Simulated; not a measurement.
This script for a rigid torsion scan of GaH5O4, SMILES [OH][Ga-]([OH])([OH])[OH2+] with the program, Python API holds a mistake.

The script, `gah5o4_torsion.py`:
```python
"""Energy of GaH5O4 as one group turns about a bond."""

import dft as az
from ase import Atoms

atoms = Atoms(["O", "Ga", "O", "O", "O", "H", "H", "H", "H", "H"], positions=[
    [-1.4627, 0.5542, 0.9088],
    [-0.0371, -0.1831, 0.149],
    [0.932, -0.973, 1.4478],
    [-0.484, -1.4322, -1.0701],
    [0.9739, 1.089, -0.71],
    [-2.0118, 0.9868, 0.1264],
    [1.7709, -1.3532, 0.9881],
    [-1.0673, -2.0628, -0.549],
    [1.1132, 1.8139, 0.0359],
    [0.3561, 1.5091, -1.3239],
])

# relax first, so that the scan starts from a minimum
first = (
    az.Crystal.molecule_from_ase(atoms).calculation()
    .basis(gaussian="def2-SVP")  # the orbital basis, by name
    .functional("HF")
    .stress()  # positive in compression
    .relax(force_tolerance=0.02, max_steps=30)
)
atoms.positions = first.run().report["positions_ang"]

start = atoms.get_dihedral(0, 1, 4, 8)
energies = {}
for turn in range(0, 360, 30):
    turned = atoms.copy()
    turned.set_dihedral(0, 1, 4, 8, start + turn, indices=[4, 8, 9])
    setup = (
        az.Crystal.molecule_from_ase(turned).calculation()
        .basis(gaussian="def2-SVP")  # the orbital basis, by name
        .functional("HF")
        .stress()  # GPa
    )
    energies[round((start + turn) % 360)] = setup.run().report["free_energy_ev"]
floor = min(energies.values())
print("dihedral O0-Ga1-O4-H8 (deg)   E - E(min) (kJ/mol)")
for angle, e in sorted(energies.items()):
    print(f"{angle:8d} {96.485332 * (e - floor):14.3f}  " + "#" * int(30 * (e - floor) / max(max(energies.values()) - floor, 1e-9)))
```

```console
$ python gah5o4_torsion.py
Traceback (most recent call last):
  File "gah5o4_torsion.py", line 27, in <module>
    atoms.positions = first.run().report["positions_ang"]
                      ~~~~~~~~~^^
  ...
dft.RefusalError: invalid value for `basis.gaussian`: such a run doesn't read output.stress; remove what it names
```
(Library frames cut from the traceback.)

What is wrong, and how is it mended?

The fault: a molecule has no stress. The correction:

```diff
--- before
+++ after
@@ -23,4 +23,3 @@
     .functional("HF")
-    .stress()  # positive in compression
-    .relax(force_tolerance=0.02, max_steps=30)
+    .relax(force_tolerance=0.02, max_steps=80)
 )
@@ -37,3 +36,2 @@
         .functional("HF")
-        .stress()  # GPa
     )
```

With that change:

`python gah5o4_torsion.py` gives:
```text
dihedral O0-Ga1-O4-H8 (deg)   E - E(min) (kJ/mol)
       3          0.000
      33          5.459  ######
      63         14.275  #################
      93         18.581  #######################
     123         20.924  ##########################
     153         23.940  ##############################
     183         23.823  #############################
     213         19.822  ########################
     243         17.480  #####################
     273         18.239  ######################
     303         15.060  ##################
     333          5.701  #######
```

The scan is rigid and the energies are electronic, in a modest basis. With rigid groups the curve can differ much from the relaxed path, the start wasn't checked as a minimum of this torsion, and equivalent turns needn't return to the same energy. Timing: 2.9 min on 1 thread of Arm Neoverse V2, on a shared host, peak memory 0.34 GiB.
